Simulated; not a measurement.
**Cl2H4N2Ti: molecular dynamics**

The plan is to follow the molecule's vibrations and see whether its bonds hold. The start is relaxed first. Runs: 166 steps of 0.5 fs at constant energy, with velocities drawn for 500 K; 40 steps of 2.5 fs under a Langevin thermostat at 1000 K; 166 steps of 0.5 fs under a Langevin thermostat at 500 K.

Program: an electronic-structure code. Level of theory: RKS PBE/def2-SVP. These are calculated values, not measurements.

### 1 Starting point

Bond lengths: Ti1–N2 2.060 Å, N2–H3 1.060 Å, N2–H4 1.060 Å, Ti1–N5 2.060 Å, N5–H6 1.060 Å, N5–H7 1.060 Å, Ti1–Cl8 2.368 Å, Ti1–Cl9 2.368 Å. Angles: Ti1–N2–H3 120.0°, Ti1–N2–H4 120.0°, H3–N2–H4 120.0°, N2–Ti1–N5 109.4°, N2–Ti1–Cl8 109.5°, N2–Ti1–Cl9 109.5°, N5–Ti1–Cl8 109.5°, N5–Ti1–Cl9 109.5°, Cl8–Ti1–Cl9 109.5°, Ti1–N5–H6 120.0°, Ti1–N5–H7 120.0°, H6–N5–H7 120.0°.

Coordinates:

```xyz
9

Ti    0.0000    0.0000    0.0000
N     0.0000    0.0000    2.0600
H    -0.8770   -0.2713    2.5900
H     0.8770    0.2713    2.5900
N     1.9426    0.0000   -0.6860
H     2.4408   -0.9180   -0.8667
H     2.4438    0.9180   -0.8582
Cl   -1.1163    1.9339   -0.7892
Cl   -1.1163   -1.9339   -0.7892
```

### 2 Preparing the start

input.yaml reads:

```yaml
crystal:
  periodic: [false, false, false]
  atoms:
    - { symbol: Ti, position_ang: [0.0, 0.0, 0.0] }
    - { symbol: "N", position_ang: [0.0, 0.0, 2.06] }
    - { symbol: H, position_ang: [-0.877, -0.2713, 2.59] }
    - { symbol: H, position_ang: [0.877, 0.2713, 2.59] }
    - { symbol: "N", position_ang: [1.9426, 0.0, -0.686] }
    - { symbol: H, position_ang: [2.4408, -0.918, -0.8667] }
    - { symbol: H, position_ang: [2.4438, 0.918, -0.8582] }
    - { symbol: Cl, position_ang: [-1.1163, 1.9339, -0.7892] }
    - { symbol: Cl, position_ang: [-1.1163, -1.9339, -0.7892] }
basis:
  gaussian: { orbitals: def2-SVP }
hamiltonian:
  xc: pbe
relax:
  f_tol: 0.02
  max_steps: 40
output:
  orbitals: {}
```

The run is started by

```
$ dft run input.yaml --threads 4 --pin off --max-ram 5120MiB --backend cpu --events-out ev --progress --plain --runs-dir out
```

The log of the run, shortened:

```text
Warning: RAYON_NUM_THREADS=4 ignored (pool sized by the plan → 4); use --threads N
[...]
Functional definition: PBE
[...]
1346 factors; their error is unknown
[...]
mean field -51177.62747035 eV, -1880.7431200935 hartree, gradient 2.5e-5 eV, S^2 0.000000; 0 other end points of the search recorded, 0 dependent functions left out
[...]
reference -51177.62757346 eV, -1880.7431238828 hartree; 37, 37 occupied and 78, 78 virtual orbitals, 1346 factors
relax step   1: F+E_penalty+E_count = -51177.62747035 eV  Δ(F+E_penalty+E_count) = +0.000e0 eV  max|allowed force component| = 2.404e0 eV/Å  Δτ_max = 0.0000 Å  (47 SCF iters, accepted)
[...]
relax step   7: F+E_penalty+E_count = -51178.84196055 eV  Δ(F+E_penalty+E_count) = -1.452e-4 eV  max|allowed force component| = 2.032e-2 eV/Å  Δτ_max = 0.0097 Å  (34 SCF iters, accepted)
[...]
relax step   8: F+E_penalty+E_count = -51178.84199661 eV  Δ(F+E_penalty+E_count) = -3.606e-5 eV  max|allowed force component| = 7.558e-3 eV/Å  Δτ_max = 0.0077 Å  (35 SCF iters, accepted)
1346 factors; their error is unknown
[...]
mean field -51178.84199661 eV, -1880.7877531104 hartree, gradient 1.3e-5 eV, S^2 0.000000; 1 other end points of the search recorded, 0 dependent functions left out
[...]
reference -51178.84209782 eV, -1880.7877568298 hartree; 37, 37 occupied and 78, 78 virtual orbitals, 1346 factors
Total energy: -51178.84209782 eV, -1880.7877568298 hartree
Atom 0 at     0.008351    -0.010962    -0.002572 Å, force    -0.001338     0.000591     0.007558 eV/Å
Atom 1 at     0.061363    -0.003060     1.861203 Å, force    -0.003132     0.000136    -0.001386 eV/Å
Atom 2 at    -0.795375    -0.019118     2.429200 Å, force     0.001078     0.000227    -0.000382 eV/Å
Atom 3 at     0.889972     0.015050     2.463361 Å, force    -0.001013     0.000733    -0.001799 eV/Å
Atom 4 at     1.787009     0.022094    -0.535062 Å, force    -0.002264    -0.001973    -0.002401 eV/Å
Atom 5 at     2.332534    -0.813382    -0.778545 Å, force     0.004154    -0.000832    -0.001235 eV/Å
Atom 6 at     2.297656     0.875514    -0.791576 Å, force     0.003634     0.000849    -0.000490 eV/Å
Atom 7 at    -1.028342     1.825191    -0.706264 Å, force    -0.001414     0.001487     0.000877 eV/Å
Atom 8 at    -0.958569    -1.891327    -0.689045 Å, force     0.000295    -0.001217    -0.000743 eV/Å
Dipole moment:     0.645239     0.013529     0.393461 e Å
```

It took 8.1 s on 4 threads of Intel Xeon 6975P-C (Granite Rapids), shared host; peak memory 0.19 GiB.

The steps of the relaxation:

```
step  energy from step 1 (eV)  largest force component (eV/Å)
   1                   0.0000                          2.4038
   2                  -1.1411                          0.7685
   3                  -1.1915                          0.7401
   4                  -1.2099                          0.2991
   5                  -1.2124                          0.1147
   6                  -1.2143                          0.0380
   7                  -1.2145                          0.0203
   8                  -1.2145                          0.0076
```

Step 1 is the start.

After: Bond lengths: Ti1–N2 1.865 Å, N2–H3 1.028 Å, N2–H4 1.024 Å, Ti1–N5 1.857 Å, N5–H6 1.027 Å, N5–H7 1.027 Å, Ti1–Cl8 2.223 Å, Ti1–Cl9 2.223 Å. Angles: Ti1–N2–H3 121.9°, Ti1–N2–H4 127.6°, H3–N2–H4 110.5°, N2–Ti1–N5 105.0°, N2–Ti1–Cl8 109.0°, N2–Ti1–Cl9 108.9°, N5–Ti1–Cl8 110.0°, N5–Ti1–Cl9 110.1°, Cl8–Ti1–Cl9 113.5°, Ti1–N5–H6 124.2°, Ti1–N5–H7 124.2°, H6–N5–H7 110.6°.

### 3 Run 1

166 steps of 0.5 fs at constant energy, with velocities drawn for 500 K, from the relaxed start.

input.yaml reads:

```yaml
crystal:
  periodic: [false, false, false]
  atoms:
    - { symbol: Ti, position_ang: [0.008351, -0.010962, -0.002572] }
    - { symbol: "N", position_ang: [0.061363, -0.00306, 1.861203] }
    - { symbol: H, position_ang: [-0.795375, -0.019118, 2.4292] }
    - { symbol: H, position_ang: [0.889972, 0.01505, 2.463361] }
    - { symbol: "N", position_ang: [1.787009, 0.022094, -0.535062] }
    - { symbol: H, position_ang: [2.332534, -0.813382, -0.778545] }
    - { symbol: H, position_ang: [2.297656, 0.875514, -0.791576] }
    - { symbol: Cl, position_ang: [-1.028342, 1.825191, -0.706264] }
    - { symbol: Cl, position_ang: [-0.958569, -1.891327, -0.689045] }
basis:
  gaussian: { orbitals: def2-SVP }
hamiltonian:
  xc: pbe
md:
  timestep: 0.5
  n_steps: 166
  ensemble: nve
  temperature: 500.0
  initial_velocities: maxwell_boltzmann
  seed: 12774
```

The run is started by

```
$ dft run input.yaml --threads 4 --pin off --max-ram 5120MiB --backend cpu --events-out ev --progress --plain --runs-dir out
```

The log of the run, shortened:

```text
Warning: RAYON_NUM_THREADS=4 ignored (pool sized by the plan → 4); use --threads N
[...]
[... 1 set-up line as earlier in the session ...]
[...]
1346 factors; their error is unknown
[...]
mean field -51178.84199473 eV, -1880.7877530412 hartree, gradient 1.3e-5 eV, S^2 0.000000; 0 other end points of the search recorded, 0 dependent functions left out
[...]
reference -51178.84209595 eV, -1880.7877567611 hartree; 37, 37 occupied and 78, 78 virtual orbitals, 1346 factors
md step     0: t =     0.00 fs  T =   500.0 K  F+E_penalty+E_count = -51178.84199473 eV  E_kin = 0.452410 eV  conserved = -51178.38958473 eV  (48 SCF iters)
[...]
md step    21: t =    10.50 fs  T =   310.1 K  F+E_penalty+E_count = -51178.66935145 eV  E_kin = 0.280599 eV  conserved = -51178.38875246 eV  (35 SCF iters)
[...]
md step    42: t =    21.00 fs  T =   123.9 K  F+E_penalty+E_count = -51178.50007500 eV  E_kin = 0.112137 eV  conserved = -51178.38793838 eV  (24 SCF iters)
[...]
md step    63: t =    31.50 fs  T =   176.9 K  F+E_penalty+E_count = -51178.54853764 eV  E_kin = 0.160045 eV  conserved = -51178.38849219 eV  (34 SCF iters)
[...]
md step    82: t =    41.00 fs  T =   266.1 K  F+E_penalty+E_count = -51178.62937137 eV  E_kin = 0.240773 eV  conserved = -51178.38859882 eV  (34 SCF iters)
md step    83: t =    41.50 fs  T =   286.6 K  F+E_penalty+E_count = -51178.64834736 eV  E_kin = 0.259324 eV  conserved = -51178.38902288 eV  (33 SCF iters)
```

### 4 The output, continued: dynamics from the start

The log, continued, shortened:

```text
md step    84: t =    42.00 fs  T =   301.6 K  F+E_penalty+E_count = -51178.66217210 eV  E_kin = 0.272889 eV  conserved = -51178.38928293 eV  (35 SCF iters)
[...]
md step   104: t =    52.00 fs  T =   277.9 K  F+E_penalty+E_count = -51178.64074056 eV  E_kin = 0.251416 eV  conserved = -51178.38932478 eV  (33 SCF iters)
[...]
md step   124: t =    62.00 fs  T =   165.1 K  F+E_penalty+E_count = -51178.53807643 eV  E_kin = 0.149346 eV  conserved = -51178.38873049 eV  (33 SCF iters)
[...]
md step   144: t =    72.00 fs  T =   144.7 K  F+E_penalty+E_count = -51178.51921727 eV  E_kin = 0.130951 eV  conserved = -51178.38826623 eV  (32 SCF iters)
[...]
md step   164: t =    82.00 fs  T =   243.6 K  F+E_penalty+E_count = -51178.60847232 eV  E_kin = 0.220446 eV  conserved = -51178.38802590 eV  (34 SCF iters)
[...]
Total energy: -51178.64249480 eV, -1880.7804215542 hartree
Atom 0 at    -0.065234    -0.025560     0.075767 Å, force     0.578543     1.019383    -0.983491 eV/Å
Atom 1 at     0.128332    -0.005497     1.911575 Å, force    -0.911947    -0.607326     0.580986 eV/Å
Atom 2 at    -0.505049    -0.508380     2.565779 Å, force     0.206941     0.393176    -0.281246 eV/Å
Atom 3 at     1.010415     0.177675     2.363058 Å, force     0.689731     0.143132     0.426306 eV/Å
Atom 4 at     1.660539    -0.002658    -0.621673 Å, force     0.268149     1.346682    -0.016780 eV/Å
Atom 5 at     2.068716    -0.901698    -0.834337 Å, force     0.422700    -0.692973    -0.204481 eV/Å
Atom 6 at     2.265060     0.770963    -0.995777 Å, force    -0.699453    -0.677823     0.388442 eV/Å
Atom 7 at    -0.981734     1.840438    -0.761214 Å, force    -0.059603    -0.112354     0.213988 eV/Å
Atom 8 at    -0.885559    -1.861349    -0.719195 Å, force    -0.495061    -0.811897    -0.123726 eV/Å
Dipole moment:     0.595945    -0.203921     0.412367 e Å
```

Wall time 2.7 min (4 threads of Intel Xeon 6975P-C (Granite Rapids), shared host); peak memory 0.2 GiB.

### 5 The trajectory

The trajectory, every 7 steps (energies from step 0):

```
time (fs)  T (K)  potential energy change (meV/atom)  total energy change (meV/atom)
      0.0    500                                 0.0                            0.00
      3.5    425                                 7.7                            0.10
      7.0    342                                16.0                            0.19
     10.5    310                                19.2                            0.09
     14.0    261                                24.1                            0.03
     17.5    160                                34.3                            0.13
     21.0    124                                38.0                            0.18
     24.5    163                                34.0                            0.07
     28.0    185                                31.7                            0.02
     31.5    177                                32.6                            0.12
     35.0    213                                29.0                            0.17
     38.5    271                                23.1                            0.07
     42.0    302                                20.0                            0.03
     45.5    295                                20.7                            0.13
     49.0    264                                23.9                            0.17
     52.5    258                                24.4                            0.07
     56.0    241                                26.1                            0.03
     59.5    187                                31.5                            0.12
     63.0    125                                37.8                            0.17
     66.5    146                                35.6                            0.07
     70.0    176                                32.6                            0.03
     73.5    155                                34.8                            0.14
     77.0    165                                33.9                            0.18
     80.5    254                                24.8                            0.07
     83.0    280                                22.2                            0.11
```

time (fs), T (K) and a bar:
```
      0.0        500 ##############################
      3.5        425 ########################
      7.0        342 ##################
     11.0        281 #############
     14.5        247 ##########
     18.0        174 ####
     21.5        126 
     25.5        129 #
     29.0        176 ####
     32.5        223 ########
     36.0        236 #########
     39.5        240 #########
     43.5        289 #############
     47.0        334 #################
     50.5        273 ############
     54.0        204 #######
     57.5        208 #######
     61.5        188 #####
     65.0        155 ###
     68.5        121 
     72.0        145 ##
     76.0        186 #####
     79.5        253 ##########
     83.0        280 #############
```

### 6 Frames from the trajectory

Extended XYZ, with forces in eV/Å:

```xyz
9
time_fs=10.5 T=310 dE=0.1726
Ti    0.014   -0.025    0.038   -0.601    0.769    0.201
N     0.107    0.013    1.950    0.538   -0.513   -0.765
H    -0.732    0.114    2.526   -0.184   -0.017    0.125
H     0.889   -0.377    2.517   -0.432    0.415   -0.315
N     1.770    0.039   -0.559   -0.341   -1.842    0.225
H     2.274   -0.841   -0.827   -0.300    0.795    0.171
H     2.236    0.868   -0.880    0.576    0.833   -0.345
Cl   -1.042    1.869   -0.752    0.467   -0.868    0.444
Cl   -0.962   -1.921   -0.724    0.277    0.426    0.259
9
time_fs=21.0 T=124 dE=0.3419
Ti    0.007   -0.023    0.082   -0.750    0.779   -0.579
N     0.149    0.009    1.980    0.634   -0.906   -0.369
H    -0.649    0.214    2.584   -0.296    0.032    0.129
H     0.848   -0.558    2.524   -0.477    0.730   -0.481
N     1.740    0.037   -0.580    0.090   -2.363    0.089
H     2.293   -0.809   -0.895   -0.733    0.789    0.452
H     2.201    0.843   -0.944    0.526    1.345   -0.411
Cl   -1.043    1.887   -0.785    0.600   -1.131    0.680
Cl   -0.957   -1.937   -0.752    0.405    0.724    0.489
9
time_fs=31.0 T=155 dE=0.3137
Ti   -0.015   -0.006    0.112   -0.307    0.229   -1.565
N     0.174   -0.020    1.965    0.726   -0.675    0.352
H    -0.595    0.271    2.573   -0.231   -0.014    0.240
H     0.927   -0.493    2.526   -0.672    0.650   -0.523
N     1.714    0.018   -0.601   -0.683   -2.216    0.607
H     2.247   -0.841   -0.898   -0.430    1.079    0.208
H     2.073    0.893   -0.916    0.778    1.053   -0.571
Cl   -1.028    1.875   -0.799    0.462   -0.874    0.678
Cl   -0.942   -1.934   -0.765    0.358    0.768    0.574
9
time_fs=41.5 T=287 dE=0.1936
Ti   -0.044    0.017    0.111   -0.211   -0.658   -1.238
N     0.185   -0.060    1.951    0.583    0.102    0.843
H    -0.566    0.241    2.587   -0.049   -0.120    0.036
H     1.058   -0.224    2.507   -0.731    0.152   -0.542
N     1.653   -0.011   -0.599    0.768   -0.635   -0.241
H     2.262   -0.776   -0.956   -0.589    0.107    0.344
H     2.078    0.849   -0.939    0.053    0.639   -0.054
Cl   -1.000    1.838   -0.793    0.042   -0.149    0.385
Cl   -0.915   -1.908   -0.762    0.133    0.562    0.466
9
time_fs=52.0 T=278 dE=0.2013
Ti   -0.078    0.026    0.086    0.482   -1.289    0.326
N     0.190   -0.084    1.959   -0.238    0.533   -0.027
H    -0.573    0.092    2.642    0.380   -0.135   -0.194
H     1.116    0.073    2.388   -0.361   -0.152   -0.010
N     1.623   -0.025   -0.603   -0.018    0.953    0.195
H     2.098   -0.867   -0.916    0.370   -0.163   -0.233
H     2.033    0.878   -0.903    0.145   -0.561   -0.042
Cl   -0.970    1.797   -0.777   -0.516    0.904   -0.144
Cl   -0.885   -1.866   -0.746   -0.244   -0.089    0.128
9
time_fs=62.0 T=165 dE=0.3039
Ti   -0.100    0.010    0.067    1.083   -0.541    1.162
N     0.181   -0.077    1.948   -0.669    0.300    0.146
H    -0.519   -0.128    2.720    0.357    0.026   -0.576
H     1.075    0.243    2.332    0.107   -0.133    0.076
N     1.608   -0.021   -0.602    0.910    1.652   -0.333
H     2.033   -0.874   -0.924    0.356   -0.948   -0.208
H     2.188    0.777   -0.965   -0.667   -0.567    0.413
Cl   -0.956    1.782   -0.765   -0.763    1.296   -0.364
Cl   -0.864   -1.830   -0.727   -0.715   -1.086   -0.318
9
time_fs=72.5 T=137 dE=0.3300
Ti   -0.099   -0.016    0.069    1.581    0.949    0.278
N     0.159   -0.044    1.920   -1.104   -0.345    0.498
H    -0.486   -0.364    2.678    0.395    0.307   -0.587
H     1.037    0.263    2.315    0.580    0.092    0.338
N     1.637   -0.008   -0.617    0.150    2.023    0.058
H     1.962   -0.920   -0.866    0.684   -1.114   -0.396
H     2.269    0.755   -0.985   -0.856   -0.945    0.452
Cl   -0.962    1.801   -0.762   -0.501    0.698   -0.111
Cl   -0.861   -1.823   -0.716   -0.929   -1.667   -0.530
9
time_fs=83.0 T=280 dE=0.1996
Ti   -0.065   -0.026    0.076    0.579    1.019   -0.984
N     0.128   -0.005    1.912   -0.912   -0.607    0.581
H    -0.505   -0.508    2.566    0.207    0.393   -0.281
H     1.010    0.178    2.363    0.690    0.143    0.426
N     1.661   -0.003   -0.622    0.268    1.347   -0.017
H     2.069   -0.902   -0.834    0.423   -0.693   -0.204
H     2.265    0.771   -0.996   -0.700   -0.678    0.388
Cl   -0.982    1.840   -0.761   -0.060   -0.112    0.214
Cl   -0.886   -1.861   -0.719   -0.495   -0.812   -0.124
```

Reading of run 1. The temperature starts at 500 K and averages 215 K in the second half, where it ranges from 112 to 334 K. About half is expected from a start at a minimum: kinetic energy passes into potential energy until both shares match. The total energy strays from its start by at most 0.19 meV/atom, 0.8 % of the mean kinetic energy, which is good for a step of 0.5 fs. No bond forms or breaks.

### 7 Run 2

40 steps of 2.5 fs under a Langevin thermostat at 1000 K, from the relaxed start.

Changes to input.yaml since step 3:

```diff
@@ -17,7 +17,8 @@
 md:
-  timestep: 0.5
-  n_steps: 166
-  ensemble: nve
-  temperature: 500.0
+  timestep: 2.5
+  n_steps: 40
+  ensemble: nvt_langevin
+  temperature: 1000.0
   initial_velocities: maxwell_boltzmann
-  seed: 12774
+  seed: 71067
+  friction: 0.001
```

The run is started by

```
$ dft run input.yaml --threads 4 --pin off --max-ram 5120MiB --backend cpu --events-out ev --progress --plain --runs-dir out
```

The log of the run, shortened:

```text
Warning: RAYON_NUM_THREADS=4 ignored (pool sized by the plan → 4); use --threads N
[...]
[... 1 set-up line as earlier in the session ...]
[...]
1346 factors; their error is unknown
[...]
mean field -51178.84199473 eV, -1880.7877530412 hartree, gradient 1.3e-5 eV, S^2 0.000000; 0 other end points of the search recorded, 0 dependent functions left out
[...]
reference -51178.84209595 eV, -1880.7877567611 hartree; 37, 37 occupied and 78, 78 virtual orbitals, 1346 factors
md step     0: t =     0.00 fs  T =   888.9 K  F+E_penalty+E_count = -51178.84199473 eV  E_kin = 1.034080 eV  (48 SCF iters)
[...]
md step    10: t =    25.00 fs  T =   485.8 K  F+E_penalty+E_count = -51177.85225225 eV  E_kin = 0.565188 eV  (33 SCF iters)
[...]
md step    20: t =    50.00 fs  T =   549.0 K  F+E_penalty+E_count = -51175.28038100 eV  E_kin = 0.638677 eV  (39 SCF iters)
[...]
Total energy: -51167.56127756 eV, -1880.3731943318 hartree
Atom 0 at     0.221513     0.041458     0.000350 Å, force     1.558230     0.750397     0.861531 eV/Å
Atom 1 at     0.447896    -0.234619     1.922195 Å, force    -0.318787     2.542181     1.426513 eV/Å
Atom 2 at    -0.300564    -0.283844     2.717756 Å, force     1.273355     0.036308    -1.418624 eV/Å
Atom 3 at     1.292512     1.450700     2.726277 Å, force    -1.262416    -2.534198    -1.252165 eV/Å
Atom 4 at     1.809094     1.027451    -0.510176 Å, force    -2.003885    -1.265615     0.646609 eV/Å
Atom 5 at     0.247601   -10.074492    -2.728954 Å, force    -0.000022     0.000069     0.000016 eV/Å
Atom 6 at     2.075697     1.558577    -1.347617 Å, force     0.278497     0.033090    -0.437413 eV/Å
Atom 7 at    -1.137105     1.657210    -0.631374 Å, force    -0.045414     0.293231     0.124499 eV/Å
Atom 8 at    -0.936540    -1.763800    -0.711773 Å, force     0.520443     0.144537     0.049034 eV/Å
Dipole moment:     0.132656     0.167291     0.154240 e Å
```

Wall time 61 s (4 threads of Intel Xeon 6975P-C (Granite Rapids), shared host); peak memory 0.27 GiB.

### 8 Frames and traces

The trajectory, every 3 steps (energies from step 0):

```
time (fs)  T (K)  potential energy change (meV/atom)
      0.0    889                                 0.0
      7.5    721                                61.1
     15.0    543                                84.8
     22.5    540                                55.6
     30.0    491                               154.7
     37.5   1957                               309.0
     45.0    735                               458.7
     52.5   5201                               430.9
     60.0   2394                               780.6
     67.5   2402                               811.7
     75.0   2306                               824.9
     82.5   2654                               886.2
     90.0   1961                              1095.8
     97.5   2547                              1147.3
    100.0  11483                              1253.4
```

time (fs), T (K) and a bar:
```
      0.0        889 ##
      5.0        742 #
      7.5        721 #
     12.5        696 #
     17.5        490 
     22.5        540 #
     25.0        486 
     30.0        491 
     35.0        925 ##
     40.0        602 #
     42.5        326 
     47.5       2220 #####
     52.5       5201 #############
     57.5       2556 ######
     60.0       2394 ######
     65.0       2248 #####
     70.0       2300 #####
     75.0       2306 #####
     77.5       2563 ######
     82.5       2654 ######
     87.5       3097 #######
     92.5       2061 #####
     95.0       3277 ########
    100.0      11483 ##############################
```

Bonds that form or break, judged by distance (formed within 1.15 times the sum of covalent radii and held on average over 10 fs, broken when stretched by half; pairs already stretched at the start don't count as bonds):

```
time (fs)   bond   event
     40.0  N5–H6  breaks
    100.0  N2–H4  breaks
```

[end of part 1 of 2]
